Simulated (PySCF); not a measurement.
# C₃H₉NSi: core binding energies at several levels of theory, part 2 of 3

PySCF 2.14.0. Atoms count from 0.

### Step 6. Core holes by ΔSCF: PBE, X2C

The job: settings as JSON, then the geometry in Å.

```
{"job": {"kind": "xps", "xc": "PBE"}, "charge": 0, "multiplicity": 1}
C     -1.671621     0.463062    -0.073097
N     -0.310703     0.203579    -0.442652
C      0.200078    -1.155089    -0.255131
Si     1.928130    -0.369322    -0.215645
C      0.728652     1.062564     0.126720
H     -2.348507    -0.208892    -0.624360
H     -1.860636     0.320374     1.016144
H     -1.944040     1.498851    -0.330721
H     -0.082255    -1.603977     0.725086
H     -0.092375    -1.857680    -1.052755
H      2.627993    -0.307288    -1.532291
H      2.892846    -0.783882     0.847157
H      0.597901     1.256466     1.216016
H      0.837894     2.032514    -0.385772
```

Level: delta-SCF UKS PBE, pcX-2 on the ionised atom, pcseg-1 elsewhere, spin-free X2C.

The log of the run:

```text
ground state, core basis on atom 0 (C), 150 functions
  cycle   1  E = -464.07948857  |g| = 4.73e-01
  cycle   2  E = -463.92406968  |g| = 8.71e-01
  cycle   3  E = -464.14209593  |g| = 1.32e-01
  cycle   4  E = -464.14568327  |g| = 4.93e-02
  cycle   5  E = -464.14615327  |g| = 1.09e-02
  cycle   6  E = -464.14618158  |g| = 4.33e-03
  cycle   7  E = -464.14618718  |g| = 6.81e-04
  cycle   8  E = -464.14618799  |g| = 1.68e-04
  E(ground) = -464.14622212 Eh
hole in C 1s of atom 0
  cycle   1  E = -452.92385174  |g| = 1.52e+00
  cycle   2  E = -451.64327788  |g| = 2.20e+00
  cycle   3  E = -453.40373058  |g| = 4.04e-01
  cycle   4  E = -453.44641556  |g| = 2.70e-01
  cycle   5  E = -453.47550882  |g| = 7.36e-02
  cycle   6  E = -453.47749991  |g| = 2.18e-02
  cycle   7  E = -453.47774113  |g| = 5.64e-03
  cycle   8  E = -453.47775657  |g| = 1.76e-03
  cycle   9  E = -453.47775845  |g| = 2.60e-04
  E(ion) = -453.47778492 Eh   <S^2> = 0.7612   hole on atom = 1.000   binding energy = 290.303 eV
ground state, core basis on atom 1 (N), 150 functions
  cycle   1  E = -464.15867474  |g| = 9.14e-02
  cycle   2  E = -464.15843348  |g| = 3.97e-02
  cycle   3  E = -464.15799756  |g| = 5.98e-02
  cycle   4  E = -464.15876471  |g| = 3.32e-03
  cycle   5  E = -464.15876506  |g| = 8.02e-04
  cycle   6  E = -464.15876599  |g| = 1.35e-04
  E(ground) = -464.15882838 Eh
hole in N 1s of atom 1
  cycle   1  E = -448.60669404  |g| = 1.90e+00
  cycle   2  E = -447.13150482  |g| = 2.61e+00
  cycle   3  E = -449.22882346  |g| = 4.77e-01
  cycle   4  E = -449.30609692  |g| = 1.53e-01
  cycle   5  E = -449.31579287  |g| = 4.85e-02
  cycle   6  E = -449.31697944  |g| = 8.05e-03
  cycle   7  E = -449.31701202  |g| = 2.00e-03
  cycle   8  E = -449.31701559  |g| = 4.65e-04
  E(ion) = -449.31715041 Eh   <S^2> = 0.7597   hole on atom = 1.000   binding energy = 403.863 eV
ground state, core basis on atom 2 (C), 150 functions
  cycle   1  E = -464.14765760  |g| = 7.45e-02
  cycle   2  E = -464.14741007  |g| = 3.98e-02
  cycle   3  E = -464.14734139  |g| = 4.36e-02
  cycle   4  E = -464.14776761  |g| = 3.82e-03
  cycle   5  E = -464.14777035  |g| = 9.49e-04
  cycle   6  E = -464.14777335  |g| = 1.42e-04
  E(ground) = -464.14774614 Eh
hole in C 1s of atom 2
  cycle   1  E = -452.92809693  |g| = 1.53e+00
  cycle   2  E = -451.55702552  |g| = 2.26e+00
  cycle   3  E = -453.43711917  |g| = 3.72e-01
  cycle   4  E = -453.48644837  |g| = 1.62e-01
  cycle   5  E = -453.49767599  |g| = 6.32e-02
  cycle   6  E = -453.49974970  |g| = 1.08e-02
  cycle   7  E = -453.49979998  |g| = 4.93e-03
  cycle   8  E = -453.49980995  |g| = 1.42e-03
  cycle   9  E = -453.49981046  |g| = 6.11e-04
  cycle  10  E = -453.49981026  |g| = 1.97e-04
  E(ion) = -453.49978406 Eh   <S^2> = 0.7622   hole on atom = 1.000   binding energy = 289.746 eV
ground state, core basis on atom 3 (Si), 161 functions
  cycle   1  E = -464.21419445  |g| = 2.67e-01
  cycle   2  E = -464.21419002  |g| = 4.41e-02
  cycle   3  E = -464.21405233  |g| = 4.22e-02
  cycle   4  E = -464.21438637  |g| = 1.16e-02
  cycle   5  E = -464.21442011  |g| = 1.64e-03
  cycle   6  E = -464.21442191  |g| = 2.90e-04
  E(ground) = -464.21465032 Eh
hole in Si 1s of atom 3
  cycle   1  E = -395.39631183  |g| = 4.42e+00
  cycle   2  E = -394.07933588  |g| = 2.68e+00
  cycle   3  E = -394.87659901  |g| = 1.68e+00
  cycle   4  E = -396.41728190  |g| = 3.82e-01
  cycle   5  E = -396.43152242  |g| = 3.38e-01
  cycle   6  E = -396.48548461  |g| = 5.34e-02
  cycle   7  E = -396.48669077  |g| = 1.61e-02
  cycle   8  E = -396.48681948  |g| = 5.27e-03
  cycle   9  E = -396.48683460  |g| = 1.96e-03
  cycle  10  E = -396.48683703  |g| = 3.20e-04
  E(ion) = -396.48703878 Eh   <S^2> = 0.7516   hole on atom = 1.000   binding energy = 1842.962 eV
hole in Si 2p of atom 3
  cycle   1  E = -459.98209510  |g| = 1.23e+00
  cycle   2  E = -458.55131370  |g| = 1.72e+00
  cycle   3  E = -459.92190572  |g| = 8.84e-01
  cycle   4  E = -460.29129329  |g| = 1.85e-01
  cycle   5  E = -460.30735671  |g| = 1.37e-01
  cycle   6  E = -460.31563180  |g| = 3.25e-02
  cycle   7  E = -460.31607011  |g| = 9.44e-03
  cycle   8  E = -460.31611863  |g| = 1.87e-03
  cycle   9  E = -460.31612057  |g| = 8.18e-04
  cycle  10  E = -460.31612146  |g| = 1.79e-04
  E(ion) = -460.31636151 Eh   <S^2> = 0.7526   hole on atom = 1.002   binding energy = 106.078 eV
  2p3/2 = 105.854 eV   2p1/2 = 106.477 eV
```

Run time: 22 s. Hardware: 1 thread of Arm Neoverse V1, shared host; peak memory 0.61 GiB.

Binding energies by hole, beside the orbital energy of the ground state; the difference holds orbital relaxation and, for a density functional, its self-interaction error:

```csv
hole,stands for,environment,ΔSCF (eV; 2p as the shell's mean),−ε (eV),⟨S²⟩
C1s on C0,C0,methyl carbon bonded to N,290.30,269.5,0.761
N1s on N1,N1,amine nitrogen,403.86,380.8,0.760
C1s on C2,"C2, C4",sp3 CH2 bonded to N and Si,289.75,269.4,0.762
Si1s on Si3,Si3,"silicon bonded to 2 C, 2 H, in a 4-membered ring",1842.96,1783.3,0.752
Si2p on Si3,Si3,"silicon bonded to 2 C, 2 H, in a 4-membered ring",106.06,93.9,0.753
```

Each hole run stands for the others of its class of like atoms.

With the spin-orbit splitting: Si3 2p3/2 105.85, 2p1/2 106.48 eV. The table gives each 2p level as the mean over the whole 2p shell (two parts 2p3/2, one part 2p1/2), which differs a little from the single hole in the log.

### Step 7. Core holes by ΔSCF: HF, X2C

Same as in step 6 but for these lines:

```diff
@@ -1,2 +1,2 @@
-{"job": {"kind": "xps", "xc": "PBE"}, "charge": 0, "multiplicity": 1}
+{"job": {"kind": "xps", "xc": "HF"}, "charge": 0, "multiplicity": 1}
 C     -1.671621     0.463062    -0.073097
```

Level: delta-SCF UKS HF, pcX-2 on the ionised atom, pcseg-1 elsewhere, spin-free X2C.

The log of the run:

```text
ground state, core basis on atom 0 (C), 150 functions
  cycle   1  E = -462.68762940  |g| = 3.82e-01
  cycle   2  E = -462.74120518  |g| = 1.26e-01
  cycle   3  E = -462.74595887  |g| = 4.92e-02
  cycle   4  E = -462.74679073  |g| = 1.02e-02
  cycle   5  E = -462.74682042  |g| = 2.96e-03
  cycle   6  E = -462.74682439  |g| = 7.80e-04
  cycle   7  E = -462.74682482  |g| = 2.54e-04
  E(ground) = -462.74682482 Eh
hole in C 1s of atom 0
  cycle   1  E = -451.50087878  |g| = 1.49e+00
  cycle   2  E = -451.85105785  |g| = 7.71e-01
  cycle   3  E = -452.04550641  |g| = 1.12e-01
  cycle   4  E = -452.05076075  |g| = 2.54e-02
  cycle   5  E = -452.05137962  |g| = 1.64e-02
  cycle   6  E = -452.05186060  |g| = 9.16e-03
  cycle   7  E = -452.05207528  |g| = 3.55e-03
  cycle   8  E = -452.05210110  |g| = 1.20e-03
  cycle   9  E = -452.05210334  |g| = 3.59e-04
  E(ion) = -452.05210334 Eh   <S^2> = 0.7902   hole on atom = 1.000   binding energy = 291.018 eV
ground state, core basis on atom 1 (N), 150 functions
  cycle   1  E = -462.76332595  |g| = 3.38e-02
  cycle   2  E = -462.76345739  |g| = 7.49e-03
  cycle   3  E = -462.76346750  |g| = 4.01e-03
  cycle   4  E = -462.76347112  |g| = 4.58e-04
  E(ground) = -462.76347112 Eh
hole in N 1s of atom 1
  cycle   1  E = -447.20794852  |g| = 1.86e+00
  cycle   2  E = -447.56367244  |g| = 1.12e+00
  cycle   3  E = -447.91175981  |g| = 1.34e-01
  cycle   4  E = -447.91831170  |g| = 2.48e-02
  cycle   5  E = -447.91890809  |g| = 1.35e-02
  cycle   6  E = -447.91919123  |g| = 6.90e-03
  cycle   7  E = -447.91928617  |g| = 1.82e-03
  cycle   8  E = -447.91929245  |g| = 5.74e-04
  cycle   9  E = -447.91929296  |g| = 2.76e-04
  E(ion) = -447.91929296 Eh   <S^2> = 0.7817   hole on atom = 1.000   binding energy = 403.931 eV
ground state, core basis on atom 2 (C), 150 functions
  cycle   1  E = -462.75028931  |g| = 3.05e-02
  cycle   2  E = -462.75040131  |g| = 1.01e-02
  cycle   3  E = -462.75041979  |g| = 3.92e-03
  cycle   4  E = -462.75042326  |g| = 4.25e-04
  E(ground) = -462.75042326 Eh
hole in C 1s of atom 2
  cycle   1  E = -451.51190219  |g| = 1.50e+00
  cycle   2  E = -451.84145083  |g| = 8.38e-01
  cycle   3  E = -452.07481645  |g| = 1.17e-01
  cycle   4  E = -452.08076824  |g| = 2.69e-02
  cycle   5  E = -452.08143130  |g| = 1.69e-02
  cycle   6  E = -452.08190538  |g| = 9.99e-03
  cycle   7  E = -452.08216599  |g| = 4.14e-03
  cycle   8  E = -452.08220790  |g| = 1.44e-03
  cycle   9  E = -452.08221225  |g| = 5.37e-04
  cycle  10  E = -452.08221283  |g| = 2.76e-04
  E(ion) = -452.08221283 Eh   <S^2> = 0.7937   hole on atom = 1.000   binding energy = 290.297 eV
ground state, core basis on atom 3 (Si), 161 functions
  cycle   1  E = -462.81701698  |g| = 7.30e-02
  cycle   2  E = -462.81722186  |g| = 7.90e-03
  cycle   3  E = -462.81723390  |g| = 2.96e-03
  cycle   4  E = -462.81723631  |g| = 7.94e-04
  cycle   5  E = -462.81723658  |g| = 2.28e-04
  E(ground) = -462.81723658 Eh
hole in Si 1s of atom 3
  cycle   1  E = -393.88155446  |g| = 4.32e+00
  cycle   2  E = -394.82875407  |g| = 1.02e+00
  cycle   3  E = -394.93473614  |g| = 9.26e-02
  cycle   4  E = -394.93756649  |g| = 2.22e-02
  cycle   5  E = -394.93783974  |g| = 6.50e-03
  cycle   6  E = -394.93789148  |g| = 3.49e-03
  cycle   7  E = -394.93791146  |g| = 2.08e-03
  cycle   8  E = -394.93792454  |g| = 1.17e-03
  cycle   9  E = -394.93792970  |g| = 5.20e-04
  cycle  10  E = -394.93793068  |g| = 1.60e-04
  E(ion) = -394.93793068 Eh   <S^2> = 0.7561   hole on atom = 1.000   binding energy = 1847.090 eV
hole in Si 2p of atom 3
  cycle   1  E = -458.59287354  |g| = 1.21e+00
  cycle   2  E = -458.88176176  |g| = 4.11e-01
  cycle   3  E = -458.91574679  |g| = 3.54e-02
  cycle   4  E = -458.91648898  |g| = 1.40e-02
  cycle   5  E = -458.91666998  |g| = 6.34e-03
  cycle   6  E = -458.91674095  |g| = 3.48e-03
  cycle   7  E = -458.91676709  |g| = 1.89e-03
  cycle   8  E = -458.91677735  |g| = 9.03e-04
  cycle   9  E = -458.91677969  |g| = 3.91e-04
  E(ion) = -458.91677969 Eh   <S^2> = 0.7607   hole on atom = 1.002   binding energy = 106.137 eV
  2p3/2 = 105.934 eV   2p1/2 = 106.527 eV
```

It took 22 s on 1 thread of Arm Neoverse V1, shared host; peak memory 0.57 GiB.

The holes in one table. −ε is the ground-state orbital energy:

```csv
hole,stands for,environment,ΔSCF (eV; 2p as the shell's mean),−ε (eV),⟨S²⟩
C1s on C0,C0,methyl carbon bonded to N,291.02,306.0,0.790
N1s on N1,N1,amine nitrogen,403.93,423.3,0.782
C1s on C2,"C2, C4",sp3 CH2 bonded to N and Si,290.30,305.8,0.794
Si1s on Si3,Si3,"silicon bonded to 2 C, 2 H, in a 4-membered ring",1847.09,1875.8,0.756
Si2p on Si3,Si3,"silicon bonded to 2 C, 2 H, in a 4-membered ring",106.13,114.9,0.761
```

Each hole run stands for the others of its class of like atoms.

With the spin-orbit splitting: Si3 2p3/2 105.93, 2p1/2 106.53 eV. The table gives each 2p level as the mean over the whole 2p shell (two parts 2p3/2, one part 2p1/2), which differs a little from the single hole in the log.

### Step 8. X-ray photoelectron lines: SCAN, X2C

Same as in step 7 but for these lines:

```diff
@@ -1,2 +1,2 @@
-{"job": {"kind": "xps", "xc": "HF"}, "charge": 0, "multiplicity": 1}
+{"job": {"kind": "xps", "basis": "pcX-1"}, "charge": 0, "multiplicity": 1}
 C     -1.671621     0.463062    -0.073097
```

Level: delta-SCF UKS SCAN, pcX-1 on the ionised atom, pcseg-1 elsewhere, spin-free X2C.

The log of the run:

```text
ground state, core basis on atom 0 (C), 129 functions
  cycle   1  E = -464.35625185  |g| = 4.50e-01
  cycle   2  E = -464.27203965  |g| = 6.95e-01
  cycle   3  E = -464.41232090  |g| = 9.80e-02
  cycle   4  E = -464.41424253  |g| = 4.04e-02
  cycle   5  E = -464.41457470  |g| = 9.50e-03
  cycle   6  E = -464.41459631  |g| = 2.86e-03
  cycle   7  E = -464.41459743  |g| = 7.98e-04
  cycle   8  E = -464.41459600  |g| = 2.01e-04
  E(ground) = -464.45575141 Eh
hole in C 1s of atom 0
  cycle   1  E = -453.15962509  |g| = 1.50e+00
  cycle   2  E = -452.36097326  |g| = 1.88e+00
  cycle   3  E = -453.65940929  |g| = 3.64e-01
  cycle   4  E = -453.70329369  |g| = 1.63e-01
  cycle   5  E = -453.71439323  |g| = 5.52e-02
  cycle   6  E = -453.71557538  |g| = 1.48e-02
  cycle   7  E = -453.71568893  |g| = 5.49e-03
  cycle   8  E = -453.71570883  |g| = 2.78e-03
  cycle   9  E = -453.71571652  |g| = 9.12e-04
  cycle  10  E = -453.71571726  |g| = 2.15e-04
  E(ion) = -453.75591218 Eh   <S^2> = 0.7704   hole on atom = 1.000   binding energy = 291.157 eV
ground state, core basis on atom 1 (N), 129 functions
  cycle   1  E = -464.41544704  |g| = 4.96e-02
  cycle   2  E = -464.41496194  |g| = 6.72e-02
  cycle   3  E = -464.41592048  |g| = 8.12e-03
  cycle   4  E = -464.41592661  |g| = 5.54e-03
  cycle   5  E = -464.41593504  |g| = 4.94e-04
  E(ground) = -464.45544458 Eh
hole in N 1s of atom 1
  cycle   1  E = -448.83992411  |g| = 1.87e+00
  cycle   2  E = -447.86605751  |g| = 2.27e+00
  cycle   3  E = -449.47072399  |g| = 4.67e-01
  cycle   4  E = -449.54605196  |g| = 9.80e-02
  cycle   5  E = -449.55001406  |g| = 2.69e-02
  cycle   6  E = -449.55036760  |g| = 8.95e-03
  cycle   7  E = -449.55040745  |g| = 2.39e-03
  cycle   8  E = -449.55041227  |g| = 1.06e-03
  cycle   9  E = -449.55041350  |g| = 3.96e-04
  E(ion) = -449.58924759 Eh   <S^2> = 0.7667   hole on atom = 1.000   binding energy = 404.530 eV
ground state, core basis on atom 2 (C), 129 functions
  cycle   1  E = -464.41415196  |g| = 4.17e-02
  cycle   2  E = -464.41359727  |g| = 6.33e-02
  cycle   3  E = -464.41448996  |g| = 4.56e-03
  cycle   4  E = -464.41449247  |g| = 3.96e-03
  cycle   5  E = -464.41449405  |g| = 5.55e-04
  cycle   6  E = -464.41449552  |g| = 1.00e-04
  E(ground) = -464.45541420 Eh
hole in C 1s of atom 2
  cycle   1  E = -453.16216646  |g| = 1.51e+00
  cycle   2  E = -452.25049310  |g| = 1.96e+00
  cycle   3  E = -453.68145470  |g| = 3.60e-01
  cycle   4  E = -453.73005429  |g| = 1.15e-01
  cycle   5  E = -453.73547656  |g| = 5.29e-02
  cycle   6  E = -453.73697422  |g| = 1.30e-02
  cycle   7  E = -453.73705083  |g| = 5.50e-03
  cycle   8  E = -453.73707227  |g| = 2.21e-03
  cycle   9  E = -453.73707678  |g| = 1.21e-03
  cycle  10  E = -453.73707789  |g| = 5.51e-04
  cycle  11  E = -453.73707718  |g| = 1.07e-04
  E(ion) = -453.77723203 Eh   <S^2> = 0.7723   hole on atom = 1.000   binding energy = 290.568 eV
ground state, core basis on atom 3 (Si), 141 functions
  cycle   1  E = -464.51179057  |g| = 1.83e-01
  cycle   2  E = -464.51143504  |g| = 5.73e-02
  cycle   3  E = -464.51112430  |g| = 6.29e-02
  cycle   4  E = -464.51221536  |g| = 7.59e-03
  cycle   5  E = -464.51222154  |g| = 3.15e-03
  cycle   6  E = -464.51222418  |g| = 1.50e-04
  E(ground) = -464.51194833 Eh
hole in Si 1s of atom 3
  cycle   1  E = -395.59109195  |g| = 4.35e+00
  cycle   2  E = -394.66707515  |g| = 2.36e+00
  cycle   3  E = -395.41342107  |g| = 1.48e+00
  cycle   4  E = -396.60630311  |g| = 2.94e-01
  cycle   5  E = -396.62661628  |g| = 2.31e-01
  cycle   6  E = -396.65166343  |g| = 3.90e-02
  cycle   7  E = -396.65233808  |g| = 1.33e-02
  cycle   8  E = -396.65241913  |g| = 4.61e-03
  cycle   9  E = -396.65243320  |g| = 1.28e-03
  cycle  10  E = -396.65243280  |g| = 5.56e-04
  cycle  11  E = -396.65243320  |g| = 9.58e-05
  E(ion) = -396.66080275 Eh   <S^2> = 0.7525   hole on atom = 1.000   binding energy = 1846.324 eV
hole in Si 2p of atom 3
  cycle   1  E = -460.24724149  |g| = 1.23e+00
  cycle   2  E = -459.06341604  |g| = 1.49e+00
  cycle   3  E = -460.20400393  |g| = 8.44e-01
  cycle   4  E = -460.54581103  |g| = 1.88e-01
  cycle   5  E = -460.56581495  |g| = 1.19e-01
  cycle   6  E = -460.57209602  |g| = 2.43e-02
  cycle   7  E = -460.57235309  |g| = 7.19e-03
  cycle   8  E = -460.57238078  |g| = 1.67e-03
  cycle   9  E = -460.57238388  |g| = 4.19e-04
  E(ion) = -460.58349117 Eh   <S^2> = 0.7519   hole on atom = 1.002   binding energy = 106.899 eV
  2p3/2 = 106.704 eV   2p1/2 = 107.325 eV
```

Wall time 32 s (1 thread of Arm Neoverse V1, shared host); peak memory 0.47 GiB.

Binding energies by hole, beside the orbital energy of the ground state; the difference holds orbital relaxation and, for a density functional, its self-interaction error:

```csv
hole,stands for,environment,ΔSCF (eV; 2p as the shell's mean),−ε (eV),⟨S²⟩
C1s on C0,C0,methyl carbon bonded to N,291.16,273.9,0.770
N1s on N1,N1,amine nitrogen,404.53,385.7,0.767
C1s on C2,"C2, C4",sp3 CH2 bonded to N and Si,290.57,273.8,0.772
Si1s on Si3,Si3,"silicon bonded to 2 C, 2 H, in a 4-membered ring",1846.32,1793.2,0.753
Si2p on Si3,Si3,"silicon bonded to 2 C, 2 H, in a 4-membered ring",106.91,96.1,0.752
```

Each hole run stands for the others of its class of like atoms.

With the spin-orbit splitting: Si3 2p3/2 106.70, 2p1/2 107.32 eV. The table gives each 2p level as the mean over the whole 2p shell (two parts 2p3/2, one part 2p1/2), which differs a little from the single hole in the log.

### Step 9. Core holes by ΔSCF: SCAN, X2C

Same as in step 8 but for these lines:

```diff
@@ -1,2 +1,2 @@
-{"job": {"kind": "xps", "basis": "pcX-1"}, "charge": 0, "multiplicity": 1}
+{"job": {"kind": "xps", "basis": "def2-TZVP"}, "charge": 0, "multiplicity": 1}
 C     -1.671621     0.463062    -0.073097
```

Level: delta-SCF UKS SCAN, def2-TZVP on the ionised atom, pcseg-1 elsewhere, spin-free X2C.

The log of the run:

```text
ground state, core basis on atom 0 (C), 136 functions
  cycle   1  E = -464.37291732  |g| = 4.56e-01
  cycle   2  E = -464.28296093  |g| = 7.14e-01
  cycle   3  E = -464.43050031  |g| = 1.04e-01
  cycle   4  E = -464.43273340  |g| = 4.03e-02
  cycle   5  E = -464.43306283  |g| = 9.53e-03
  cycle   6  E = -464.43308842  |g| = 2.90e-03
  cycle   7  E = -464.43308860  |g| = 8.59e-04
  cycle   8  E = -464.43308882  |g| = 2.35e-04
  E(ground) = -464.47458209 Eh
hole in C 1s of atom 0
  cycle   1  E = -453.17707042  |g| = 1.47e+00
  cycle   2  E = -452.40753054  |g| = 1.75e+00
  cycle   3  E = -453.64803591  |g| = 4.01e-01
  cycle   4  E = -453.70872620  |g| = 1.61e-01
  cycle   5  E = -453.71989654  |g| = 4.93e-02
  cycle   6  E = -453.72083855  |g| = 1.60e-02
  cycle   7  E = -453.72096936  |g| = 5.65e-03
  cycle   8  E = -453.72099173  |g| = 3.04e-03
  cycle   9  E = -453.72099892  |g| = 8.92e-04
  cycle  10  E = -453.72100064  |g| = 2.69e-04
  E(ion) = -453.76118543 Eh   <S^2> = 0.7693   hole on atom = 1.000   binding energy = 291.526 eV
ground state, core basis on atom 1 (N), 136 functions
  cycle   1  E = -464.44487747  |g| = 2.46e-02
  cycle   2  E = -464.44483688  |g| = 2.65e-02
  cycle   3  E = -464.44500644  |g| = 4.02e-03
  cycle   4  E = -464.44500799  |g| = 1.62e-03
  cycle   5  E = -464.44500998  |g| = 6.34e-04
  cycle   6  E = -464.44500939  |g| = 1.49e-04
  E(ground) = -464.48545197 Eh
hole in N 1s of atom 1
  cycle   1  E = -448.86231958  |g| = 1.82e+00
  cycle   2  E = -447.88326377  |g| = 2.13e+00
  cycle   3  E = -449.45050139  |g| = 5.27e-01
  cycle   4  E = -449.55530445  |g| = 8.88e-02
  cycle   5  E = -449.55869341  |g| = 3.24e-02
  cycle   6  E = -449.55921820  |g| = 7.12e-03
  cycle   7  E = -449.55924649  |g| = 2.65e-03
  cycle   8  E = -449.55925290  |g| = 1.04e-03
  cycle   9  E = -449.55925301  |g| = 3.51e-04
  E(ion) = -449.59827933 Eh   <S^2> = 0.7664   hole on atom = 1.000   binding energy = 405.101 eV
ground state, core basis on atom 2 (C), 136 functions
  cycle   1  E = -464.43561797  |g| = 1.79e-02
  cycle   2  E = -464.43556003  |g| = 2.36e-02
  cycle   3  E = -464.43568244  |g| = 4.27e-03
  cycle   4  E = -464.43568639  |g| = 1.75e-03
  cycle   5  E = -464.43568596  |g| = 4.77e-04
  E(ground) = -464.47684927 Eh
hole in C 1s of atom 2
  cycle   1  E = -453.18200583  |g| = 1.48e+00
  cycle   2  E = -452.30252505  |g| = 1.83e+00
  cycle   3  E = -453.66714151  |g| = 4.06e-01
  cycle   4  E = -453.73605056  |g| = 1.16e-01
  cycle   5  E = -453.74172204  |g| = 5.41e-02
  cycle   6  E = -453.74327127  |g| = 1.58e-02
  cycle   7  E = -453.74338313  |g| = 5.10e-03
  cycle   8  E = -453.74340390  |g| = 2.44e-03
  cycle   9  E = -453.74340902  |g| = 1.21e-03
  cycle  10  E = -453.74341109  |g| = 6.06e-04
  cycle  11  E = -453.74341131  |g| = 1.23e-04
  E(ion) = -453.78355001 Eh   <S^2> = 0.7711   hole on atom = 1.000   binding energy = 290.979 eV
ground state, core basis on atom 3 (Si), 138 functions
  cycle   1  E = -464.46101206  |g| = 4.18e-02
  cycle   2  E = -464.46095103  |g| = 3.55e-02
  cycle   3  E = -464.46117416  |g| = 1.07e-02
  cycle   4  E = -464.46120469  |g| = 1.24e-03
  cycle   5  E = -464.46120456  |g| = 4.74e-04
  E(ground) = -464.46194086 Eh
hole in Si 1s of atom 3
  cycle   1  E = -395.52128520  |g| = 2.95e+00
  cycle   2  E = -394.46821988  |g| = 2.04e+00
  cycle   3  E = -395.43844134  |g| = 1.32e+00
  cycle   4  E = -396.41633273  |g| = 2.60e-01
  cycle   5  E = -396.44265995  |g| = 2.04e-01
  cycle   6  E = -396.46203155  |g| = 3.53e-02
  cycle   7  E = -396.46258297  |g| = 1.13e-02
  cycle   8  E = -396.46263957  |g| = 4.14e-03
  cycle   9  E = -396.46265138  |g| = 1.23e-03
  cycle  10  E = -396.46265251  |g| = 5.13e-04
  cycle  11  E = -396.46265296  |g| = 1.55e-04
  E(ion) = -396.47151407 Eh   <S^2> = 0.7525   hole on atom = 1.000   binding energy = 1850.114 eV
hole in Si 2p of atom 3
  cycle   1  E = -460.19594061  |g| = 1.19e+00
  cycle   2  E = -458.92756730  |g| = 1.49e+00
  cycle   3  E = -460.13614354  |g| = 8.49e-01
  cycle   4  E = -460.48798943  |g| = 1.94e-01
  cycle   5  E = -460.50984902  |g| = 1.23e-01
  cycle   6  E = -460.51651626  |g| = 2.57e-02
  cycle   7  E = -460.51680834  |g| = 7.43e-03
  cycle   8  E = -460.51683721  |g| = 1.85e-03
  cycle   9  E = -460.51683931  |g| = 6.69e-04
  cycle  10  E = -460.51684003  |g| = 2.82e-04
  E(ion) = -460.53063271 Eh   <S^2> = 0.7519   hole on atom = 1.003   binding energy = 106.976 eV
  2p3/2 = 106.782 eV   2p1/2 = 107.393 eV
```

Wall time 36 s (1 thread of Arm Neoverse V1, shared host); peak memory 0.47 GiB.

Binding energies by hole, beside the orbital energy of the ground state; the difference holds orbital relaxation and, for a density functional, its self-interaction error:

```csv
hole,stands for,environment,ΔSCF (eV; 2p as the shell's mean),−ε (eV),⟨S²⟩
C1s on C0,C0,methyl carbon bonded to N,291.53,273.9,0.769
N1s on N1,N1,amine nitrogen,405.10,385.9,0.766
C1s on C2,"C2, C4",sp3 CH2 bonded to N and Si,290.98,273.9,0.771
Si1s on Si3,Si3,"silicon bonded to 2 C, 2 H, in a 4-membered ring",1850.11,1794.2,0.752
Si2p on Si3,Si3,"silicon bonded to 2 C, 2 H, in a 4-membered ring",106.99,96.1,0.752
```

Each hole run stands for the others of its class of like atoms.

With the spin-orbit splitting: Si3 2p3/2 106.78, 2p1/2 107.39 eV. The table gives each 2p level as the mean over the whole 2p shell (two parts 2p3/2, one part 2p1/2), which differs a little from the single hole in the log.

(Continued in part 3 of 3.)
